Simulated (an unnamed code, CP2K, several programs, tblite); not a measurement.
Energy against volume for an ordered 4-atom cell of Ba2TeS on the rocksalt lattice (P4/mmm), at fixed shape and fractional coordinates, computed by several methods (PBE and r2SCAN, where shown, with plane waves in the unnamed code); the cell shown is that of r2SCAN. With free coordinates or axes held, a curve is too stiff, and on another method's shape its minimum isn't the method's own volume. It is tetragonal, P4/mmm (No. 123); a = 4.793 Å, c = 6.784 Å in the conventional setting, 38.96 Å³ an atom. S has 6 Ba at 3.39 Å; Ba has 4 Te at 3.39 Å and 2 S at 3.39 Å; Te has 6 Ba at 3.39 Å; Ba has 4 S at 3.39 Å and 2 Te at 3.39 Å. The cell comes from a prototype generator: it can be a known phase or a hypothetical one. Spin polarisation is off. Energies count from each curve's lowest point; fits are third-order Birch-Murnaghan.

```yaml
crystal:
  lattice:
    - [4.79268, 0.00000, 0.00000]
    - [0.00000, 4.79268, 0.00000]
    - [0.00000, 0.00000, 6.78397]
  atoms:
    - { symbol: S, position: [0.00000, 0.00000, 0.00000] }
    - { symbol: Ba, position: [0.00000, 0.00000, 0.50000] }
    - { symbol: Te, position: [0.50000, 0.50000, 0.50000] }
    - { symbol: Ba, position: [0.50000, 0.50000, 0.00000] }
```

light PBE (260 eV and a coarse mesh), on the shape of the cell shown:
```tsv
V (Å³/atom)	E (meV/atom)
35.840	48.44
37.398	14.97
38.957	6.85
40.515	0.00
42.073	16.92
43.631	33.23
```
The points scatter about the fit by more than 0.3 meV an atom, since at so low a cutoff the number of plane waves jumps with the volume, so no fit is quoted.

**Question.** r2SCAN, on the shape of its own relaxed cell, gives

| V (Å³/atom) | E (meV/atom) |
| --- | --- |
| 36.619 | 17.89 |
| 37.788 | 4.33 |
| 38.957 | 0.00 |
| 40.125 | 3.51 |
| 41.294 | 13.70 |

What equilibrium volume and bulk modulus follow?

**Answer.** V₀ = 38.99 Å³ an atom and B₀ = 36 GPa.

GFN2-xTB (tblite), on the shape of the cell shown, as a cluster of 32 atoms at the zone centre:
```tsv
V (Å³/atom)	E (meV/atom)
34.282	64.40
36.619	44.41
38.957	36.23
41.294	0.00
43.631	7.52
```
This method gives a far smaller gap than DFT in a full basis, or none.
The points scatter about the fit by more than 0.3 meV an atom, so no fit is quoted.

**Question.** PBE, on the shape of its own relaxed cell, gives
```tsv
V (Å³/atom)	E (meV/atom)
36.693	16.55
37.864	3.96
39.035	0.00
40.206	3.39
41.377	13.02
```
What equilibrium volume and bulk modulus follow?

**Answer.** V₀ = 39.05 Å³ an atom and B₀ = 33 GPa.

**Question.** PBE/DZVP (CP2K), on the shape of the cell shown, gives
```tsv
V (Å³/atom)	E (meV/atom)
34.282	111.13
36.619	32.48
38.957	0.00
41.294	1.10
43.631	26.69
```
What equilibrium volume and bulk modulus follow?

**Answer.** V₀ = 40.01 Å³ an atom and B₀ = 34 GPa.

No spin-orbit coupling is included; it can move band edges with weight on the heavy atoms by tenths of an eV.

Wall-clock times, where recorded: PBE single point in the unnamed code (11 runs, 4 atoms), 1.1 to 4.7 s each on 2 threads; r2SCAN single point in the unnamed code (5 runs, 4 atoms), 11 to 12 s each on 2 threads. They ran on Arm Neoverse N1. Each time covers all that its run computed. The hosts were shared, so the times are rough. The unnamed code was a development build.
